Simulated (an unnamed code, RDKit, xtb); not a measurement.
# MgInH2SeO: a search for the lowest isomer, part 2 of 2

Only the formula MgInH2SeO is given (odd number of electrons). Aim: find the structure of lowest free energy at 200 K, then its properties.

xtb, the unnamed code and PySCF; isolated molecules. The steps go on from the part before.

## Step 10: The final energy

Each finalist gets a single point at CCSD(T)/def2-SVP + MP2/def2-TZVPP - MP2/def2-SVP.

c192a, CCSD(T)/def2-SVP:

input.yaml reads:

```yaml
crystal:
  periodic: [false, false, false]
  atoms:
    - {symbol: In, position_ang: [-0.520862, 1.019086, -0.723776]}
    - {symbol: Mg, position_ang: [-2.003419, -2.110572, -1.684646]}
    - {symbol: O, position_ang: [-0.759124, -0.692227, -2.238997]}
    - {symbol: Se, position_ang: [-2.436866, -0.849609, 0.676626]}
    - {symbol: H, position_ang: [-3.578839, -0.096325, 0.081111]}
    - {symbol: H, position_ang: [-0.273307, -0.647736, -3.085580]}
basis:
  gaussian: {orbitals: def2-SVP}
magnetization: {spin_polarized: true, initial_magnetization: 1}
correlation: {method: ccsd_t, frozen_orbitals: {O: 1, In: 4, H: 0, Mg: 1, Se: 9}}
scf: {omitted_lower_state_checks: [cluster_reference]}
```

Started as:

```bash
$ dft run input.yaml --threads 2 --pin off --max-ram 4350MiB --events-out events.jsonl --progress --plain --runs-dir runs
```

What it wrote, cut to the lines that bear on the results:

```text
Warning: RAYON_NUM_THREADS=2 ignored (pool sized by the plan → 2); use --threads N
Functional definition: HF
  name "HF"
[...]
1027 factors; integrals over basis functions are off by at most 7.0e-4 eV
[...]
mean field -77944.03971899 eV, -2864.3906273051 hartree, gradient 4.4e-6 eV, S^2 0.751184; 2 other end points of the search recorded, 0 dependent functions left out
15 core orbitals not correlated, not the lowest: weight in the atoms' cores, before any rotation towards them, 1.000 or more for the frozen orbitals, at most 0.000 for the correlated occupied ones
reference -77944.03971899 eV, -2864.3906273051 hartree; 24, 23 occupied and 61, 62 virtual orbitals, 1027 factors
second order -14.37796160 eV of doubles, -0.00000000 eV of singles
cycle   1  -14.44370538 eV  change   -6.6e-2 eV  update   1.1e-1
[...]
cycle  10  -14.95613498 eV  change    3.1e-5 eV  update   3.0e-5
perturbative correction -0.41698537 eV, -0.0153239295 hartree
Total energy: -77959.41283934 eV, -2864.9555790577 hartree
Checks for a lower state left out: cluster_reference
```

Run time: 56 s. Hardware: 2 threads of Arm Neoverse V1, shared host; peak memory 1.1 GiB.

## Step 11: c192a at MP2/def2-TZVPP

input.yaml reads:

```yaml
crystal:
  periodic: [false, false, false]
  atoms:
    - symbol: In
      position_ang: [-0.520862, 1.019086, -0.723776]
    - symbol: Mg
      position_ang: [-2.003419, -2.110572, -1.684646]
    - symbol: O
      position_ang: [-0.759124, -0.692227, -2.238997]
    - symbol: Se
      position_ang: [-2.436866, -0.849609, 0.676626]
    - symbol: H
      position_ang: [-3.578839, -0.096325, 0.081111]
    - symbol: H
      position_ang: [-0.273307, -0.647736, -3.085580]
basis:
  gaussian: {orbitals: def2-TZVPP}
magnetization: {spin_polarized: true, initial_magnetization: 1}
correlation: {method: mp2, frozen_orbitals: {O: 1, In: 4, H: 0, Mg: 1, Se: 9}}
```

Started as:

```bash
$ dft run input.yaml --threads 2 --pin off --max-ram 4350MiB --events-out events.jsonl --progress --plain --runs-dir runs
```

What it wrote:

```text
Warning: RAYON_NUM_THREADS=2 ignored (pool sized by the plan → 2); use --threads N
Functional definition: HF
  name "HF"
  exchange = exact_x
  correlation = 0
1446 factors; integrals over basis functions are off by at most 7.5e-4 eV
mean field evaluation 1: about -77952.0307 eV, gradient 3.1e1 eV
mean field evaluation 2: about -77952.0361 eV, gradient 3.1e1 eV
mean field evaluation 4: about -77956.4745 eV, gradient 2.6e0 eV
mean field evaluation 8: about -77956.6627 eV, gradient 2.5e-1 eV
mean field evaluation 16: about -77956.4441 eV, gradient 1.7e0 eV
mean field -77956.66494198 eV, -2864.8545956924 hartree, gradient 2.7e-6 eV, S^2 0.751313; 2 other end points of the search recorded, 0 dependent functions left out
15 core orbitals not correlated, not the lowest: weight in the atoms' cores, before any rotation towards them, 1.000 or more for the frozen orbitals, at most 0.000 for the correlated occupied ones
reference -77956.66494198 eV, -2864.8545956924 hartree; 24, 23 occupied and 150, 151 virtual orbitals, 1446 factors
second order -26.74144822 eV of doubles, -0.00000000 eV of singles
Total energy: -77983.40639020 eV, -2865.8373257883 hartree
```

Wall time 13 s (2 threads of Arm Neoverse V1, shared host); peak memory 0.65 GiB.

## Step 12: c784 at CCSD(T)/def2-SVP

input.yaml reads:

```yaml
crystal:
  periodic: [false, false, false]
  atoms:
    - symbol: In
      position_ang: [-0.702393, -1.462224, -0.942080]
    - symbol: Mg
      position_ang: [0.188050, 0.870651, 1.200200]
    - symbol: O
      position_ang: [-1.067170, 0.665407, -0.310368]
    - symbol: Se
      position_ang: [1.070899, -1.579502, 0.988124]
    - symbol: H
      position_ang: [0.486321, 2.235367, 2.203808]
    - symbol: H
      position_ang: [-1.699727, 1.285750, -0.717703]
basis:
  gaussian:
    orbitals: def2-SVP
magnetization:
  spin_polarized: true
  initial_magnetization: 1
correlation:
  method: ccsd_t
  frozen_orbitals: {O: 1, In: 4, H: 0, Mg: 1, Se: 9}
scf:
  omitted_lower_state_checks: [cluster_reference]
```

Started as:

```bash
$ dft run input.yaml --threads 2 --pin off --max-ram 4350MiB --events-out events.jsonl --progress --plain --runs-dir runs
```

What it wrote, cut to the lines that bear on the results:

```text
Warning: RAYON_NUM_THREADS=2 ignored (pool sized by the plan → 2); use --threads N
Functional definition: HF
  name "HF"
[...]
1025 factors; integrals over basis functions are off by at most 5.1e-4 eV
[...]
mean field -77943.82551014 eV, -2864.3827552752 hartree, gradient 3.4e-6 eV, S^2 0.809503; 4 other end points of the search recorded, 0 dependent functions left out
15 core orbitals not correlated, not the lowest: weight in the atoms' cores, before any rotation towards them, 1.000 or more for the frozen orbitals, at most 0.000 for the correlated occupied ones
reference -77943.82551014 eV, -2864.3827552752 hartree; 24, 23 occupied and 61, 62 virtual orbitals, 1025 factors
second order -14.35709279 eV of doubles, -0.00000000 eV of singles
cycle   1  -14.42298538 eV  change   -6.6e-2 eV  update   1.1e-1
[...]
cycle  13  -14.98362877 eV  change   -3.4e-5 eV  update   5.4e-5
perturbative correction -0.43289208 eV, -0.0159084907 hartree
Total energy: -77959.24203099 eV, -2864.9493019667 hartree
Checks for a lower state left out: cluster_reference
```

Run time: 65 s. Hardware: 2 threads of Arm Neoverse V1, shared host; peak memory 1.1 GiB.

## Step 13: Putting it together

Energies in kcal/mol from c192a; G adds the thermal terms to the CCSD(T)/def2-SVP + MP2/def2-TZVPP - MP2/def2-SVP energy.

| label | SMILES | spin | BLYP-D3(BJ)/def2-SVP | HF/def2-SVP | MP2/def2-SVP | CCSD(T)/def2-SVP + MP2/def2-TZVPP - MP2/def2-SVP | G | share at equilibrium | T1 |
| --- | --- | --- | --- | --- | --- | --- | --- | --- | --- |
| c192a | [OH]1[Mg][SeH][In]<-1 | doublet | 0.0 | 0.0 | 0.0 | 0.0 | 0.0 | 100.0 % | 0.012 |
| c784 | [OH]1->[MgH][Se][In]1 | doublet | 5.1 | 4.9 | 5.4 | 6.0 | 5.6 | < 0.1 % | 0.015 |
| c333a | [Se][Mg]1[H][In][OH]1 ‡ | doublet | 13.3 | 4.5 | 13.6 | 11.6 | 11.2 | < 0.1 % | 0.010 |

‡ marks the bonded skeleton alone, with all bonds drawn single: no Lewis structure was assigned that passes a check against the bond lengths.

Lowest found: c192a, `[OH]1[Mg][SeH][In]<-1`, a doublet of point group C1. Bond lengths: In1–O3 2.298 Å, Mg2–O3 1.967 Å, In1–Se4 3.021 Å, Mg2–Se4 2.712 Å, Se4–H5 1.492 Å, O3–H6 0.977 Å. Angles: In1–O3–Mg2 114.6°, O3–In1–Se4 77.2°, O3–Mg2–Se4 90.6°, In1–Se4–Mg2 77.4°, In1–O3–H6 119.1°, Mg2–O3–H6 126.3°, In1–Se4–H5 89.3°, Mg2–Se4–H5 90.5°.

```xyz
6

In   -0.5209    1.0191   -0.7238
Mg   -2.0034   -2.1106   -1.6846
O    -0.7591   -0.6922   -2.2390
Se   -2.4369   -0.8496    0.6766
H    -3.5788   -0.0963    0.0811
H    -0.2733   -0.6477   -3.0856
```

## Step 14: Density, orbitals and dipole (PBE0/def2-TZVPD)

input.yaml reads:

```yaml
crystal:
  periodic: [false, false, false]
  atoms:
    - {symbol: In, position_ang: [-0.520862, 1.019086, -0.723776]}
    - {symbol: Mg, position_ang: [-2.003419, -2.110572, -1.684646]}
    - {symbol: O, position_ang: [-0.759124, -0.692227, -2.238997]}
    - {symbol: Se, position_ang: [-2.436866, -0.849609, 0.676626]}
    - {symbol: H, position_ang: [-3.578839, -0.096325, 0.081111]}
    - {symbol: H, position_ang: [-0.273307, -0.647736, -3.085580]}
basis:
  gaussian:
    orbitals: def2-TZVPD
magnetization:
  spin_polarized: true
  initial_magnetization: 1
hamiltonian:
  xc: {name: PBE0}
output: {forces: true, orbitals: {seedname: orbitals}}
```

Started as:

```bash
$ dft run input.yaml --threads 2 --pin off --max-ram 4350MiB --events-out events.jsonl --progress --plain --runs-dir runs
```

What it wrote, cut to the lines that bear on the results:

```text
Warning: RAYON_NUM_THREADS=2 ignored (pool sized by the plan → 2); use --threads N
Functional definition: PBE0
  name "PBE0"
[...]
1560 factors; their error is unknown
[...]
mean field -78038.88543486 eV, -2867.8761430749 hartree, gradient 6.8e-5 eV, S^2 0.750854; 0 other end points of the search recorded, 0 dependent functions left out
[...]
reference -78038.88548749 eV, -2867.8761450088 hartree; 39, 38 occupied and 167, 168 virtual orbitals, 1560 factors
Total energy: -78038.88548749 eV, -2867.8761450088 hartree
Atom 0 at    -0.520862     1.019086    -0.723776 Å, force    -0.206575    -0.424251    -0.105261 eV/Å
Atom 1 at    -2.003419    -2.110572    -1.684646 Å, force     0.143554     0.313358     0.117910 eV/Å
Atom 2 at    -0.759124    -0.692227    -2.238997 Å, force     0.318559     0.109118    -0.468883 eV/Å
Atom 3 at    -2.436866    -0.849609     0.676626 Å, force    -0.134008     0.270299    -0.474437 eV/Å
Atom 4 at    -3.578839    -0.096325     0.081111 Å, force     0.319452    -0.214685     0.177272 eV/Å
Atom 5 at    -0.273307    -0.647736    -3.085580 Å, force    -0.440982    -0.053839     0.753400 eV/Å
Dipole moment:     0.365093     0.394598    -0.355177 e Å
```

It took 18 s on 2 threads of Arm Neoverse V1, shared host; peak memory 0.93 GiB.

## Step 15: Frequencies after a tight-binding relaxation (GFN2-xTB)

start.xyz reads:

```xyz
6
c192a
In    -0.520862     1.019086    -0.723776
Mg    -2.003419    -2.110572    -1.684646
O     -0.759124    -0.692227    -2.238997
Se    -2.436866    -0.849609     0.676626
H     -3.578839    -0.096325     0.081111
H     -0.273307    -0.647736    -3.085580
```

Started as:

```bash
$ xtb start.xyz --gfn 2 --ohess tight --uhf 1
```

What it wrote, cut to the lines that bear on the results:

```text
* xtb version 6.7.1
[...]
          :  # basis functions                  36          :
[...]
          :  # electrons                        19          :
[...]
          :  Hamiltonian                  GFN2-xTB          :
[...]
          :  net charge                          0          :
          :  unpaired electrons                  1          :
[...]
   *** convergence criteria satisfied after 16 iterations ***
[...]
   *** GEOMETRY OPTIMIZATION CONVERGED AFTER 10 ITERATIONS ***
[...]
   *** convergence criteria satisfied after 3 iterations ***
[...]
         ::                     SUMMARY                     ::
         :::::::::::::::::::::::::::::::::::::::::::::::::::::
         :: total energy             -10.129154209042 Eh    ::
         :: gradient norm              0.000196896046 Eh/a0 ::
         :: HOMO-LUMO gap              2.946624739207 eV    ::
         ::.................................................::
         :: SCC energy               -10.154950871530 Eh    ::
         :: -> isotropic ES            0.075887927339 Eh    ::
         :: -> anisotropic ES         -0.001437381829 Eh    ::
         :: -> anisotropic XC         -0.000684431887 Eh    ::
         :: -> dispersion             -0.004681848998 Eh    ::
         :: repulsion energy           0.025796662488 Eh    ::
         :: add. restraining           0.000000000000 Eh    ::
         :: total charge              -0.000000000000 e     ::
         :::::::::::::::::::::::::::::::::::::::::::::::::::::
[...]
        10        1.0000           -0.2902266              -7.8975 (HOMO)
        11                         -0.1819403              -4.9508 (LUMO)
[...]
     #   Z          covCN         q      C6AA      α(0)
     1  49          1.368     0.413   415.888    49.312
     2  12          1.306     0.347   175.629    35.837
     3   8          2.093    -0.597    25.029     6.757
     4  34          2.003    -0.601   256.953    27.932
     5   1          0.926     0.169     1.271     1.763
     6   1          0.809     0.269     0.820     1.422
[...]
          | TOTAL ENERGY              -10.129154209042 Eh   |
          | TOTAL ENTHALPY            -10.101715980728 Eh   |
          | TOTAL FREE ENERGY         -10.146850230095 Eh   |
          | GRADIENT NORM               0.000196896928 Eh/α |
[...]
```

## Step 16: The cation at the same geometry (PBE0/def2-TZVPD)

input.yaml reads:

```yaml
crystal:
  periodic: [false, false, false]
  atoms:
    - symbol: In
      position_ang: [-0.520862, 1.019086, -0.723776]
    - symbol: Mg
      position_ang: [-2.003419, -2.110572, -1.684646]
    - symbol: O
      position_ang: [-0.759124, -0.692227, -2.238997]
    - symbol: Se
      position_ang: [-2.436866, -0.849609, 0.676626]
    - symbol: H
      position_ang: [-3.578839, -0.096325, 0.081111]
    - symbol: H
      position_ang: [-0.273307, -0.647736, -3.085580]
basis:
  gaussian: {orbitals: def2-TZVPD}
total_charge: 1
hamiltonian: {xc: pbe0}
```

Started as:

```bash
$ dft run input.yaml --threads 2 --pin off --max-ram 4350MiB --events-out events.jsonl --progress --plain --runs-dir runs
```

What it wrote:

```text
Warning: RAYON_NUM_THREADS=2 ignored (pool sized by the plan → 2); use --threads N
Functional definition: PBE0
  name "PBE0"
  parameter a = 0.25
  parameter kappa = 0.804
  parameter beta = 0.06672455060314922
  exchange = (1 - a)*pbe_x(kappa = kappa, mu = beta*pi^2/3) + a*exact_x
  correlation = pbe_c(beta = beta)
1560 factors; their error is unknown
mean field evaluation 1: about -78015.3335 eV, gradient 9.7e1 eV
mean field evaluation 2: about -77892.9001 eV, gradient 1.9e2 eV
mean field evaluation 4: about -78030.2212 eV, gradient 3.1e1 eV
mean field evaluation 8: about -78032.4801 eV, gradient 1.6e-1 eV
mean field evaluation 16: about -78032.8586 eV, gradient 2.9e-4 eV
mean field -78032.85859835 eV, -2867.6546609181 hartree, gradient 6.9e-5 eV, S^2 0.000000; 0 other end points of the search recorded, 0 dependent functions left out
reference -78032.85865160 eV, -2867.6546628749 hartree; 38, 38 occupied and 168, 168 virtual orbitals, 1560 factors
Total energy: -78032.85865160 eV, -2867.6546628749 hartree
```

It took 6.3 s on 2 threads of Arm Neoverse V1, shared host.

Difference from the parent: 6.03 eV. Only this spin of the product was run; a higher spin can lie lower.

## Step 17: The anion at the same geometry (PBE0/def2-TZVPD)

input.yaml reads:

```yaml
crystal:
  periodic: [false, false, false]
  atoms:
    - {symbol: In, position_ang: [-0.520862, 1.019086, -0.723776]}
    - {symbol: Mg, position_ang: [-2.003419, -2.110572, -1.684646]}
    - {symbol: O, position_ang: [-0.759124, -0.692227, -2.238997]}
    - {symbol: Se, position_ang: [-2.436866, -0.849609, 0.676626]}
    - {symbol: H, position_ang: [-3.578839, -0.096325, 0.081111]}
    - {symbol: H, position_ang: [-0.273307, -0.647736, -3.085580]}
basis:
  gaussian: {orbitals: def2-TZVPD}
total_charge: -1
hamiltonian: {xc: {name: PBE0}}
scf: {lower_state_search: "off"}
```

Started as:

```bash
$ dft run input.yaml --threads 2 --pin off --max-ram 4350MiB --events-out events.jsonl --progress --plain --runs-dir runs
```

What it wrote, cut to the lines that bear on the results:

```text
Warning: RAYON_NUM_THREADS=2 ignored (pool sized by the plan → 2); use --threads N
Functional definition: PBE0
  name "PBE0"
[...]
1560 factors; their error is unknown
[...]
mean field -78039.43396081 eV, -2867.8963010317 hartree, gradient 6.3e-6 eV, S^2 0.000000; 0 other end points of the search recorded, 0 dependent functions left out
reference -78039.43399406 eV, -2867.8963022536 hartree; 39, 39 occupied and 167, 167 virtual orbitals, 1560 factors
Total energy: -78039.43399406 eV, -2867.8963022536 hartree
Checks for a lower state left out: stability, starts, cluster_reference, orbital_swaps, neighbouring_geometries, increment
```

Wall time 5.4 s (2 threads of Arm Neoverse V1, shared host).

Parent less the species with the added electron: 0.55 eV.

## Step 18: The quartet at the same geometry (PBE0/def2-TZVPD)

Edit input.yaml of step 17 so:

```diff
@@ -10,5 +10,8 @@
 basis:
-  gaussian: {orbitals: def2-TZVPD}
-total_charge: -1
-hamiltonian: {xc: {name: PBE0}}
-scf: {lower_state_search: "off"}
+  gaussian:
+    orbitals: def2-TZVPD
+magnetization:
+  spin_polarized: true
+  initial_magnetization: 3
+hamiltonian:
+  xc: pbe0
```

Started as:

```bash
$ dft run input.yaml --threads 2 --pin off --max-ram 4350MiB --events-out events.jsonl --progress --plain --runs-dir runs
```

What it wrote:

```text
Warning: RAYON_NUM_THREADS=2 ignored (pool sized by the plan → 2); use --threads N
Functional definition: PBE0
  name "PBE0"
  parameter a = 0.25
  parameter kappa = 0.804
  parameter beta = 0.06672455060314922
  exchange = (1 - a)*pbe_x(kappa = kappa, mu = beta*pi^2/3) + a*exact_x
  correlation = pbe_c(beta = beta)
1560 factors; their error is unknown
mean field evaluation 1: about -78028.1718 eV, gradient 4.4e1 eV
mean field evaluation 2: about -77951.4711 eV, gradient 1.2e2 eV
mean field evaluation 4: about -78034.6062 eV, gradient 1.3e1 eV
mean field evaluation 8: about -78035.5429 eV, gradient 1.8e-1 eV
mean field evaluation 16: about -78035.9186 eV, gradient 1.3e-3 eV
mean field -78035.91858699 eV, -2867.7671134265 hartree, gradient 4.3e-5 eV, S^2 3.757684; 2 other end points of the search recorded, 0 dependent functions left out
reference -78035.91863731 eV, -2867.7671152758 hartree; 40, 37 occupied and 166, 169 virtual orbitals, 1560 factors
Total energy: -78035.91863731 eV, -2867.7671152758 hartree
```

Wall time 19 s (2 threads of Arm Neoverse V1, shared host); peak memory 0.94 GiB.

It lies 2.97 eV above the doublet.

## Step 19: Summary of results

The summary covers parts 1 to 2.

| quantity | value |
| --- | --- |
| lowest structure found | [OH]1[Mg][SeH][In]<-1, doublet, C1 |
| next finalist | [OH]1->[MgH][Se][In]1, doublet, 5.6 kcal/mol higher in G |
| share at equilibrium, among the finalists | 100.0 % |
| funnel | 217 starts, 54 minima at GFN2-xTB, 5 screening runs, 3 rescued, 4 relaxed, 3 ranked |
| harmonic wavenumbers, lowest and highest (BLYP-D3(BJ)/def2-SVP) | 54 and 3684 cm⁻¹ |
| rotational constants, same geometry | 0.08007, 0.03496, 0.02449 cm⁻¹ |
| dipole moment (PBE0/def2-TZVPD) | 3.09 D |
| HOMO energy (highest over α and β) (PBE0/def2-TZVPD) | -4.32 eV |
| LUMO energy (lowest over α and β) (PBE0/def2-TZVPD) | -1.68 eV |
| vertical ionisation energy (to the singlet cation) | 6.03 eV |
| vertical electron affinity | 0.55 eV |
| vertical quartet less doublet | +2.97 eV |

What this shows: The lowest structure found is `[OH]1[Mg][SeH][In]<-1`. The margin of 5.6 kcal/mol over the next finalist is beyond the usual error of the last level; it says nothing of structures that weren't ranked. BLYP-D3(BJ)/def2-SVP, HF/def2-SVP and MP2/def2-SVP already put its bonding pattern lowest among the structures in one piece. Spin-orbit coupling, which matters for elements this heavy, is left out. The search is not exhaustive (a finite list of starts, one conformer a finalist), so a lower isomer can't be ruled out. Patterns outside the rules of the enumeration were met only by chance.
